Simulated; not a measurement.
# Mo: a trial structure relaxed, part 2 of 2

Where does Mo go from the start given, black phosphorus type (Cmce, No. 64)?

DFT PBEsol, scalar-relativistic, plane waves, PAW.

### Step 4. The relaxation

Input file input.yaml:

```yaml
crystal:
  lattice:
    - [0.0, 2.157672136, 4.8432950189]
    - [1.5270058746, 0.0, 4.8432950189]
    - [1.5270058746, 2.157672136, 0.0]
  atoms:
    - { symbol: Mo, position: [0.8671921727, 0.8671921727, 0.1328078273] }
    - { symbol: Mo, position: [0.1328078273, 0.1328078273, 0.8671921727] }
basis:
  ecutwfc: 420
kpoints:
  mp_grid: { grid: [22, 22, 22] }
hamiltonian:
  xc: pbesol
scf:
  occupations: { method: gaussian, width: 0.1 }
output:
  forces: true
  stress: true
  eigenvalues: true
relax:
  adjacent_minimum: "off"
  f_tol: 0.01
  max_steps: 80
  cell: { stress_tol: 0.05 }
```

What it wrote:

```text
Warning: RAYON_NUM_THREADS=1 ignored (pool sized by the plan → 1); use --threads N
basis.fft_grid_basis auto: the FFT boxes are laid along the combinations [[1, -1, 0], [0, 1, 0], [0, 0, 1]] of the cell's own vectors, 2.643, 5.078 and 2.643 Å long. The dense box has 18×36×18 points. Along the cell's own vectors, as sized, it would have 36×36×18, 2.00 times as many. basis.fft_grid_basis: typed keeps the cell's own vectors: state it where this run's energies or levels are differenced outside the engine with another run's, or held beside a run that keeps those vectors.
Engine: dft, aarch64-unknown-linux-gnu
Pseudopotentials: kind: paw
Pseudopotential: Mo, paw, valence charge 14, recommended cutoff 420 eV (normal), Mo.paw
Functional definition: PBEsol
  exchange = pbesol_x
  correlation = pbesol_c
Crystal: 2 atoms, lattice volume = 31.915 Å³
Basis set: ecut = 420 eV, 635 PW (Γ), FFT grids on a1−a2, a2, a3, exchange–correlation on 36×72×36 points (8 copies of the dense FFT grid, shifted against one another)
Bands: 18, of which v1, the nominal top of the filled ones, is band 14 counted from 1 (13 counted from 0)
Symmetry: 8 space group operations
Space group: Fmmm (ITA 69), of the structure as read, at distance tolerance 3.2e-5 Å
k-points: 1530 of 10648
Non-local potential: Mo, projectors of the file, l = 0: 3, l = 1: 2, l = 2: 2, l = 3: 1
PAW form: soft (Blöchl's): semilocal exchange-correlation on the pseudo side does not see the compensation charge
PAW frozen core: Mo, regenerated for the run's functional, and the local potential with it (the file was generated under x = pbe(κ = 0.804, μ = 0.2195149727645171), c = pbe(β = 0.06672455060314922))
PAW one-centre angular grid: Mo, 590 points (default); XC on 64 Gauss nodes
Initial density: superposition of atomic densities (neutral atoms: chi_scale 0, normalization atom), corrected by the library's trained network
Initial wavefunctions: pseudopotential atomic-orbital guess
Functional: x = pbesol(κ = 0.804, μ = 0.12345679012345678), c = pbesol(β = 0.046)
SCF iter   1: F=—  HF=-9793.834444 eV  |F-HF|=—  |Δ(HF+E_count)|=         —  Δρ=8.87e-3  dr2=2.22e-2  ethr=1.77e-3  ⟨swp⟩=5.0  Hψ=125390  notcnv=0
preconditioner: auto → Kerker (q_TF=auto, 2.669 Å⁻¹)  [metal: Δε(μ)=0.001 eV  Ē_g=4.665 eV  σ=0.100 eV  W_gap=0.01  n_scr=12 (ndim 8)  ℏωp=22.8 eV  f_vac=0.000  D(μ)=1.46/eV (n_scr^D=12)]
SCF iter   2: F=—  HF=-9793.829451 eV  |F-HF|=—  |Δ(HF+E_count)|=   4.99e-3  Δρ=4.77e-3  dr2=8.03e-3  ethr=7.92e-5  ⟨swp⟩=1.1  Hψ=40108  notcnv=0
SCF iter   3: F=—  HF=-9793.827305 eV  |F-HF|=—  |Δ(HF+E_count)|=   2.15e-3  Δρ=6.17e-4  dr2=2.70e-4  ethr=2.87e-5  ⟨swp⟩=2.0  Hψ=36398  notcnv=0
SCF iter   4: F=—  HF=-9793.827244 eV  |F-HF|=—  |Δ(HF+E_count)|=   6.07e-5  Δρ=1.59e-4  dr2=1.21e-5  ethr=9.63e-7  ⟨swp⟩=2.0  Hψ=36594  notcnv=0
SCF iter   5: F=—  HF=-9793.827244 eV  |F-HF|=—  |Δ(HF+E_count)|=   4.84e-8  Δρ=3.48e-5  dr2=3.67e-7  ethr=4.33e-8  ⟨swp⟩=2.0  Hψ=36599  notcnv=0
SCF iter   6: F=-9793.827244 eV  HF=-9793.827244 eV  |F-HF|=4.11e-10  |Δ(HF+E_count)|=   5.79e-8  Δρ=6.09e-6  dr2=7.07e-9  ethr=3.57e-10  ⟨swp⟩=5.2  Hψ=110503  notcnv=0
SCF 1 converged in 6 iterations: F = -9793.827244 eV  dr2 = 7.07e-9
relax step   1: F+E_penalty+E_count = -9793.82724393 eV  Δ(F+E_penalty+E_count) = +0.000e0 eV  max|allowed force component| = 1.557e-2 eV/Å  Δτ_max = 0.0000 Å  P = -0.033 GPa  Ω = 31.915 Å³  (6 SCF iters, dr2 threshold 1.00e-7 eV, accepted)
Crystal: 2 atoms, lattice volume = 31.761 Å³
Basis set: ecut = 420 eV, 623 PW (Γ), FFT grids on a1−a2, a2, a3, exchange–correlation on 36×72×36 points (8 copies of the dense FFT grid, shifted against one another)
Initial density: handed on by an earlier stage of this run
Initial wavefunctions: those handed on with the density
iter 1 solved again at ethr=5.07e-6 eV; its pass at ethr=3.10e-3 eV (dr2=1.42e-3 eV) is discarded
SCF iter   1: F=—  HF=-9793.822733 eV  |F-HF|=—  |Δ(HF+E_count)|=         —  Δρ=3.03e-3  dr2=1.43e-3  ethr=5.07e-6  ⟨swp⟩=1.6  Hψ=176030  notcnv=0
preconditioner: auto → Kerker (q_TF=auto, 2.672 Å⁻¹)  [metal: Δε(μ)=0.001 eV  Ē_g=4.657 eV  σ=0.100 eV  W_gap=0.01  n_scr=12 (ndim 8)  ℏωp=22.8 eV  f_vac=0.000  D(μ)=1.51/eV (n_scr^D=14)]
SCF iter   2: F=—  HF=-9793.822550 eV  |F-HF|=—  |Δ(HF+E_count)|=   1.83e-4  Δρ=1.76e-3  dr2=5.11e-4  ethr=5.07e-6  ⟨swp⟩=1.0  Hψ=27540  notcnv=0
SCF iter   3: F=—  HF=-9793.822451 eV  |F-HF|=—  |Δ(HF+E_count)|=   9.86e-5  Δρ=1.57e-4  dr2=6.01e-6  ethr=1.83e-6  ⟨swp⟩=2.3  Hψ=34556  notcnv=0
SCF iter   4: F=—  HF=-9793.822452 eV  |F-HF|=—  |Δ(HF+E_count)|=   9.58e-7  Δρ=2.35e-5  dr2=2.42e-7  ethr=2.15e-8  ⟨swp⟩=2.5  Hψ=42821  notcnv=0
iter 5 did not close the SCF: its close was put off for the readings that it lacked (scf_convergence_deferred on its scf_iter line)
SCF iter   5: F=-9793.822452 eV  HF=-9793.822452 eV  |F-HF|=8.12e-9  |Δ(HF+E_count)|=   4.55e-8  Δρ=4.49e-6  dr2=1.20e-8  ethr=8.65e-10  ⟨swp⟩=2.0  Hψ=36685  notcnv=0
SCF iter   6: F=-9793.822452 eV  HF=-9793.822452 eV  |F-HF|=1.24e-10  |Δ(HF+E_count)|=   2.80e-9  Δρ=1.06e-6  dr2=3.16e-10  ethr=4.29e-11  ⟨swp⟩=1.8  Hψ=76431  notcnv=0
SCF 2 converged in 6 iterations: F = -9793.822452 eV  dr2 = 3.16e-10
relax step   2: F+E_penalty+E_count = -9793.82245185 eV  Δ(F+E_penalty+E_count) = +4.792e-3 eV  max|allowed force component| = 8.720e-2 eV/Å  Δτ_max = 0.0037 Å  P = +0.809 GPa  Ω = 31.761 Å³  energy of the carried Pulay correction = +2.503e-5 eV  (6 SCF iters, dr2 threshold 2.00e-7 eV, rejected (line search))
Crystal: 2 atoms, lattice volume = 31.882 Å³
Basis set: ecut = 420 eV, 631 PW (Γ), FFT grids on a1−a2, a2, a3, exchange–correlation on 36×72×36 points (8 copies of the dense FFT grid, shifted against one another)
iter 1 solved again at ethr=2.22e-6 eV; its pass at ethr=3.10e-3 eV (dr2=6.22e-4 eV) is discarded
SCF iter   1: F=—  HF=-9793.829639 eV  |F-HF|=—  |Δ(HF+E_count)|=         —  Δρ=1.97e-3  dr2=6.14e-4  ethr=2.22e-6  ⟨swp⟩=2.1  Hψ=180229  notcnv=0
preconditioner: auto → Kerker (q_TF=auto, 2.670 Å⁻¹)  [metal: Δε(μ)=0.001 eV  Ē_g=4.647 eV  σ=0.100 eV  W_gap=0.00  n_scr=12 (ndim 8)  ℏωp=22.8 eV  f_vac=0.000  D(μ)=1.48/eV (n_scr^D=14)]
SCF iter   2: F=—  HF=-9793.829557 eV  |F-HF|=—  |Δ(HF+E_count)|=   8.21e-5  Δρ=1.15e-3  dr2=2.26e-4  ethr=2.19e-6  ⟨swp⟩=1.0  Hψ=27540  notcnv=0
SCF iter   3: F=—  HF=-9793.829510 eV  |F-HF|=—  |Δ(HF+E_count)|=   4.63e-5  Δρ=1.05e-4  dr2=3.22e-6  ethr=8.07e-7  ⟨swp⟩=2.5  Hψ=36082  notcnv=0
SCF iter   4: F=—  HF=-9793.829512 eV  |F-HF|=—  |Δ(HF+E_count)|=   1.99e-6  Δρ=1.49e-5  dr2=1.06e-7  ethr=1.15e-8  ⟨swp⟩=2.2  Hψ=39299  notcnv=0
SCF iter   5: F=—  HF=-9793.829513 eV  |F-HF|=—  |Δ(HF+E_count)|=   4.43e-7  Δρ=3.25e-6  dr2=5.25e-9  ethr=3.77e-10  ⟨swp⟩=2.0  Hψ=36932  notcnv=0
SCF iter   6: F=—  HF=-9793.829513 eV  |F-HF|=—  |Δ(HF+E_count)|=   1.02e-9  Δρ=6.62e-7  dr2=1.18e-10  ethr=1.87e-11  ⟨swp⟩=2.0  Hψ=36628  notcnv=0
SCF iter   7: F=-9793.829513 eV  HF=-9793.829513 eV  |F-HF|=3.64e-12  |Δ(HF+E_count)|=  1.46e-11  Δρ=1.27e-7  dr2=4.59e-12  ethr=1.00e-12  ⟨swp⟩=5.1  Hψ=116894  notcnv=0
the search or the solves at the SCF's close seem to have found levels that the self-consistency loop had missed (the run counts 1). By its estimate they hold under 1e-12 electrons; where the run keeps them, the occupations were computed again with them
SCF 3 converged in 7 iterations: F = -9793.829513 eV  dr2 = 4.59e-12
relax step   3: F+E_penalty+E_count = -9793.82951286 eV  Δ(F+E_penalty+E_count) = -2.269e-3 eV  max|allowed force component| = 2.864e-2 eV/Å  Δτ_max = 0.0006 Å  P = +0.074 GPa  Ω = 31.882 Å³  energy of the carried Pulay correction = +5.326e-6 eV  (7 SCF iters, accepted)
Crystal: 2 atoms, lattice volume = 31.886 Å³
iter 1 solved again at ethr=3.44e-8 eV; its pass at ethr=3.10e-3 eV (dr2=9.62e-6 eV) is discarded
SCF iter   1: F=—  HF=-9793.829563 eV  |F-HF|=—  |Δ(HF+E_count)|=         —  Δρ=1.86e-4  dr2=9.61e-6  ethr=3.44e-8  ⟨swp⟩=2.0  Hψ=152291  notcnv=0
preconditioner: auto → Kerker (q_TF=auto, 2.670 Å⁻¹)  [metal: Δε(μ)=0.000 eV  Ē_g=4.647 eV  σ=0.100 eV  W_gap=0.00  n_scr=12 (ndim 8)  ℏωp=22.8 eV  f_vac=0.000  D(μ)=1.49/eV (n_scr^D=14)]
SCF iter   2: F=—  HF=-9793.829564 eV  |F-HF|=—  |Δ(HF+E_count)|=   1.41e-6  Δρ=1.04e-4  dr2=3.62e-6  ethr=3.43e-8  ⟨swp⟩=1.0  Hψ=27540  notcnv=0
iter 3 did not close the SCF: its close was put off for the readings that it lacked (scf_convergence_deferred on its scf_iter line)
SCF iter   3: F=-9793.829563 eV  HF=-9793.829563 eV  |F-HF|=1.10e-7  |Δ(HF+E_count)|=   7.58e-7  Δρ=1.21e-5  dr2=1.35e-7  ethr=1.29e-8  ⟨swp⟩=2.0  Hψ=36219  notcnv=0
iter 4 did not close the SCF: its close was put off for the readings that it lacked (scf_convergence_deferred on its scf_iter line)
SCF iter   4: F=-9793.829563 eV  HF=-9793.829563 eV  |F-HF|=2.08e-9  |Δ(HF+E_count)|=   3.92e-8  Δρ=4.92e-6  dr2=5.05e-9  ethr=4.84e-10  ⟨swp⟩=2.0  Hψ=36609  notcnv=0
iter 5 did not close the SCF: its close was put off for the readings that it lacked (scf_convergence_deferred on its scf_iter line)
SCF iter   5: F=-9793.829563 eV  HF=-9793.829563 eV  |F-HF|=1.02e-10  |Δ(HF+E_count)|=  7.39e-10  Δρ=8.37e-7  dr2=2.18e-10  ethr=1.80e-11  ⟨swp⟩=2.0  Hψ=37021  notcnv=0
SCF iter   6: F=-9793.829563 eV  HF=-9793.829563 eV  |F-HF|=7.28e-12  |Δ(HF+E_count)|=  6.37e-11  Δρ=1.60e-7  dr2=1.02e-11  ethr=1.00e-12  ⟨swp⟩=1.0  Hψ=78245  notcnv=0
SCF 4 converged in 6 iterations: F = -9793.829563 eV  dr2 = 1.02e-11
relax step   4: F+E_penalty+E_count = -9793.82956340 eV  Δ(F+E_penalty+E_count) = -5.053e-5 eV  max|allowed force component| = 1.470e-2 eV/Å  Δτ_max = 0.0007 Å  P = +0.049 GPa  Ω = 31.886 Å³  energy of the carried Pulay correction = +4.701e-6 eV  (6 SCF iters, dr2 threshold 1.81e-7 eV, accepted)
Crystal: 2 atoms, lattice volume = 31.895 Å³
iter 1 solved again at ethr=3.50e-8 eV; its pass at ethr=3.10e-3 eV (dr2=9.80e-6 eV) is discarded
SCF iter   1: F=—  HF=-9793.829583 eV  |F-HF|=—  |Δ(HF+E_count)|=         —  Δρ=2.10e-4  dr2=1.12e-5  ethr=3.50e-8  ⟨swp⟩=2.0  Hψ=152387  notcnv=0
preconditioner: auto → Kerker (q_TF=auto, 2.670 Å⁻¹)  [metal: Δε(μ)=0.001 eV  Ē_g=4.645 eV  σ=0.100 eV  W_gap=0.00  n_scr=12 (ndim 8)  ℏωp=22.8 eV  f_vac=0.000  D(μ)=1.49/eV (n_scr^D=14)]
SCF iter   2: F=—  HF=-9793.829584 eV  |F-HF|=—  |Δ(HF+E_count)|=   9.16e-7  Δρ=1.22e-4  dr2=4.40e-6  ethr=3.50e-8  ⟨swp⟩=1.0  Hψ=27540  notcnv=0
SCF iter   3: F=—  HF=-9793.829583 eV  |F-HF|=—  |Δ(HF+E_count)|=   1.15e-6  Δρ=1.40e-5  dr2=1.28e-7  ethr=1.57e-8  ⟨swp⟩=2.0  Hψ=35918  notcnv=0
iter 4 did not close the SCF: its close was put off for the readings that it lacked (scf_convergence_deferred on its scf_iter line)
SCF iter   4: F=-9793.829583 eV  HF=-9793.829583 eV  |F-HF|=2.53e-9  |Δ(HF+E_count)|=   3.84e-8  Δρ=4.74e-6  dr2=5.49e-9  ethr=4.58e-10  ⟨swp⟩=2.0  Hψ=36638  notcnv=0
iter 5 did not close the SCF: its close was put off for the readings that it lacked (scf_convergence_deferred on its scf_iter line)
SCF iter   5: F=-9793.829583 eV  HF=-9793.829583 eV  |F-HF|=9.46e-11  |Δ(HF+E_count)|=   1.20e-9  Δρ=8.33e-7  dr2=2.05e-10  ethr=1.96e-11  ⟨swp⟩=2.0  Hψ=36777  notcnv=0
SCF iter   6: F=-9793.829583 eV  HF=-9793.829583 eV  |F-HF|=3.64e-12  |Δ(HF+E_count)|=  6.18e-11  Δρ=1.75e-7  dr2=1.09e-11  ethr=1.00e-12  ⟨swp⟩=1.3  Hψ=80724  notcnv=0
SCF 5 converged in 6 iterations: F = -9793.829583 eV  dr2 = 1.09e-11
relax step   5: F+E_penalty+E_count = -9793.82958312 eV  Δ(F+E_penalty+E_count) = -1.972e-5 eV  max|allowed force component| = 2.765e-3 eV/Å  Δτ_max = 0.0006 Å  P = -0.013 GPa  Ω = 31.895 Å³  energy of the carried Pulay correction = +3.268e-6 eV  (6 SCF iters, dr2 threshold 4.94e-8 eV, accepted)
Initial wavefunctions: pseudopotential atomic-orbital guess (no wavefunctions were taken with the density)
iter 1 solved again at ethr=5.76e-8 eV; its pass at ethr=3.10e-3 eV (dr2=1.61e-5 eV) is discarded
SCF iter   1: F=—  HF=-9793.829579 eV  |F-HF|=—  |Δ(HF+E_count)|=         —  Δρ=3.49e-5  dr2=1.56e-8  ethr=5.76e-8  ⟨swp⟩=3.1  Hψ=197761  notcnv=0
preconditioner: auto → Kerker (q_TF=auto, 2.670 Å⁻¹)  [metal: Δε(μ)=0.001 eV  Ē_g=4.645 eV  σ=0.100 eV  W_gap=0.01  n_scr=12 (ndim 8)  ℏωp=22.8 eV  f_vac=0.000  D(μ)=1.49/eV (n_scr^D=14)]
SCF iter   2: F=—  HF=-9793.829581 eV  |F-HF|=—  |Δ(HF+E_count)|=   2.13e-6  Δρ=1.77e-5  dr2=3.93e-9  ethr=5.59e-11  ⟨swp⟩=2.0  Hψ=47009  notcnv=0
SCF iter   3: F=—  HF=-9793.829581 eV  |F-HF|=—  |Δ(HF+E_count)|=   9.31e-9  Δρ=5.84e-7  dr2=2.33e-11  ethr=1.40e-11  ⟨swp⟩=1.9  Hψ=45098  notcnv=0
iter 4 did not close the SCF: its close was put off for the readings that it lacked (scf_convergence_deferred on its scf_iter line)
SCF iter   4: F=-9793.829581 eV  HF=-9793.829581 eV  |F-HF|=0.00e0  |Δ(HF+E_count)|=  7.28e-12  Δρ=1.13e-7  dr2=1.30e-12  ethr=1.00e-12  ⟨swp⟩=1.0  Hψ=27540  notcnv=0
iter 5 did not close the SCF: its close was put off for the readings that it lacked (scf_convergence_deferred on its scf_iter line)
SCF iter   5: F=-9793.829581 eV  HF=-9793.829581 eV  |F-HF|=0.00e0  |Δ(HF+E_count)|=  1.82e-12  Δρ=1.89e-8  dr2=5.07e-14  ethr=1.00e-12  ⟨swp⟩=1.0  Hψ=27540  notcnv=0
iter 6 did not close the SCF: its close was put off for the readings that it lacked (scf_convergence_deferred on its scf_iter line)
SCF iter   6: F=-9793.829581 eV  HF=-9793.829581 eV  |F-HF|=1.82e-12  |Δ(HF+E_count)|=  1.82e-12  Δρ=3.54e-9  dr2=5.10e-15  ethr=1.00e-12  ⟨swp⟩=1.0  Hψ=27540  notcnv=0
iter 7 did not close the SCF: its close was put off for the readings that it lacked (scf_convergence_deferred on its scf_iter line)
SCF iter   7: F=-9793.829581 eV  HF=-9793.829581 eV  |F-HF|=1.82e-12  |Δ(HF+E_count)|=  5.46e-12  Δρ=7.09e-10  dr2=2.01e-16  ethr=1.00e-12  ⟨swp⟩=1.0  Hψ=27540  notcnv=0
SCF iter   8: F=-9793.829581 eV  HF=-9793.829581 eV  |F-HF|=0.00e0  |Δ(HF+E_count)|=  1.82e-12  Δρ=1.47e-10  dr2=1.08e-17  ethr=1.00e-12  ⟨swp⟩=1.4  Hψ=62379  notcnv=0
SCF 6 converged in 8 iterations: F = -9793.829581 eV  dr2 = 1.08e-17
relax step   6: F+E_penalty+E_count = -9793.82958118 eV  Δ(F+E_penalty+E_count) = +1.937e-6 eV  max|allowed force component| = 2.766e-3 eV/Å  Δτ_max = 0.0000 Å  P = -0.013 GPa  Ω = 31.895 Å³  stress off target by 3.54e-2 GPa  SCF on the basis re-selected at this cell (its energy is not comparable with the rows above)  (8 SCF iters)
basis re-selected at this cell: Δ(F+E_penalty+E_count) = +1.937e-6 eV, ΔP = -0.000 GPa vs the last step (what re-selecting the basis moved, of the pressure what is left beyond the Pulay correction that the steps carried, after the strain that the cell walked since its last selection, with what the two solves' SCF thresholds leave and, on support functions, any second-order correction that the steps lacked; it is no measure of the basis error at this ecutwfc). This SCF's stress stands 3.54e-2 GPa from its target on what of the cell is left free (relax.cell.stress_tol is 5.00e-2 GPa) and its largest allowed force component is 2.77e-3 eV/Å (relax.f_tol is 1.00e-2 eV/Å): within both
SCF converged after 8 iterations
Free energy (F): -9793.829581 eV
Harris-Foulkes:  -9793.829581 eV  (|F-HF|=0.00e0)
Internal energy: -9793.822126 eV  (E = F + TS)
E sigma→0 (E₀):  -9793.825853 eV
Entropy (-TS):   -0.007456 eV (-3.728 meV/atom)
Fermi energy:    20.381737 eV
--- Per-component energies (eV) ---
  E_band       = -123.770699
  E_kinetic    = 884.572029
  E_local      = -1664.664253  (includes V_loc(G=0)·N_el)
  E_nonlocal   = 291.614897
  E_hartree    = 556.646152
  E_xc         = -364.849660
  E_vxc        = -457.026935  (∫ρ·V_xc dr)
  E_paw        = -6288.517530  (= ΣΔE_a)
  E_vpaw       = -291.558820  (= ΣTr[D̂ρ^β])
  E_aug_tail   = 0.000080  (compensation charges beyond the density's cutoff)
  E_ewald      = -3209.042439
  E_core_change = 0.418599  (= ΣΔE_core)
  E_smearing   = -0.007456  (= −TS)
  E_closure    = 0.000000  (closes the sum)
  Σ components = -9793.829581   (vs F -9793.829581, Δ=0.00e0)
--- Forces (eV/Å), atoms counted from 1 ---
  atom   1  Mo     0.00000000     0.00000000    -0.00276561
  atom   2  Mo     0.00000000    -0.00000000     0.00276561
  max |Σ_I F_I| component: 0.00e0 eV/Å
--- Stress (GPa, compression-positive) ---
       -0.021821       0.000000      -0.000000
        0.000000      -0.035442      -0.000000
       -0.000000      -0.000000       0.017954
  P = ⅓ Tr σ = -0.0131 GPa (-0.131 kbar)
--- Band table (eV; the first three rows and the last of 1530) ---
  k-point 0: bands = ["-40.6250", "-40.3815", "-15.3907", "-14.0586", "-13.9358", "-13.8423", "-13.7830", "-13.7155", "13.3776", "15.8651", "17.4503", "17.7122", "18.1700", "20.9896", "21.5419", "21.6028", "22.1626", "22.2237"]
  k-point 1: bands = ["-40.6202", "-40.3787", "-15.3821", "-14.0777", "-13.9516", "-13.8407", "-13.7982", "-13.7306", "13.4566", "15.9373", "17.4836", "17.7270", "18.1891", "20.5834", "21.4892", "21.5858", "22.1326", "22.3186"]
  k-point 2: bands = ["-40.6061", "-40.3705", "-15.3569", "-14.1370", "-14.0102", "-13.8379", "-13.8290", "-13.7689", "13.6859", "16.1381", "17.5635", "17.7703", "18.2533", "19.8741", "21.3536", "21.5605", "22.0646", "22.3541"]
  k-point 1529: bands = ["-40.5165", "-40.4929", "-14.6733", "-14.6142", "-14.1334", "-13.8582", "-13.7874", "-13.7111", "14.7936", "15.0733", "17.3250", "17.3999", "18.6486", "19.7691", "20.2097", "21.8661", "21.9869", "21.9952"]
--- Relaxed structure (5 steps of the walk, 4 accepted, 1 SCFs on fresh bases) ---
  F+E_penalty+E_count = -9793.82958118 eV   max|allowed force component| = 2.766e-3 eV/Å   (the final SCF, on the basis selected at the relaxed cell)
  cell:  # Å, volume = 31.8950 Å³
    - [0.0, 2.1709255264448446, 4.84775587538867]
    - [1.5153312645783052, 0.0, 4.84775587538867]
    - [1.5153312645783052, 2.1709255264448446, 0.0]
  atoms:
    - { symbol: Mo, position: [0.8671187725436429, 0.8671187725436429, 0.1328812274563571] }
    - { symbol: Mo, position: [0.13288122745635686, 0.13288122745635697, 0.8671187725436431] }
```

It took 4.7 min on 1 thread of an Arm CPU, shared host; peak memory 0.99 GiB.

The steps of the relaxation:

| step | E - E(step 1) (eV/cell) | largest force component (eV/Å) | pressure (GPa) | volume (Å³) |
| --- | --- | --- | --- | --- |
| 1 | 0.0000 | 0.0156 | -0.03 | 31.92 |
| 2 | 0.0048 | 0.0872 | 0.81 | 31.76 |
| 3 | -0.0023 | 0.0286 | 0.07 | 31.88 |
| 4 | -0.0023 | 0.0147 | 0.05 | 31.89 |
| 5 | -0.0023 | 0.0028 | -0.01 | 31.90 |
| 6 | -0.0023 | 0.0028 | -0.01 | 31.90 |

Step 1 is the start. Step 6 repeats the geometry before it on a plane-wave basis chosen anew for that cell, so its energy need not be comparable with the rows above. The walk judges its steps with a correction for the finite basis (Pulay term) that this column leaves out, so accepted steps can climb here and lower ones be refused.

Lengths and angles in the start's conventional setting:

|  | before | after | change |
| --- | --- | --- | --- |
| a (Å) | 3.054 | 3.031 | -0.8 % |
| b (Å) | 4.315 | 4.342 | +0.6 % |
| c (Å) | 9.687 | 9.696 | +0.1 % |
| volume (Å³/atom) | 15.96 | 15.95 | -0.1 % |
| shortest distance (Å) | 2.573 | 2.577 | +0.1 % |
| space group (0.01 Å) | Fmmm | Fmmm | same |

Forces and stress were held to the start's 8 operations: a distortion of lower symmetry was not tested.

### Step 5. Results

The summary covers parts 1 to 2. Changes of volume or cell count from the first structure of part 1.

| quantity | value |
| --- | --- |
| cell (conventional) | a = 3.031 Å, b = 4.342 Å, c = 9.696 Å, α = 90.00°, β = 90.00°, γ = 90.00° |
| space group | Fmmm (No. 69) |
| volume | 15.95 Å³/atom |
| gap on the mesh | none (metal) |

**Reading.** The structure ended in another space group than at the start: Cmce to Fmmm.
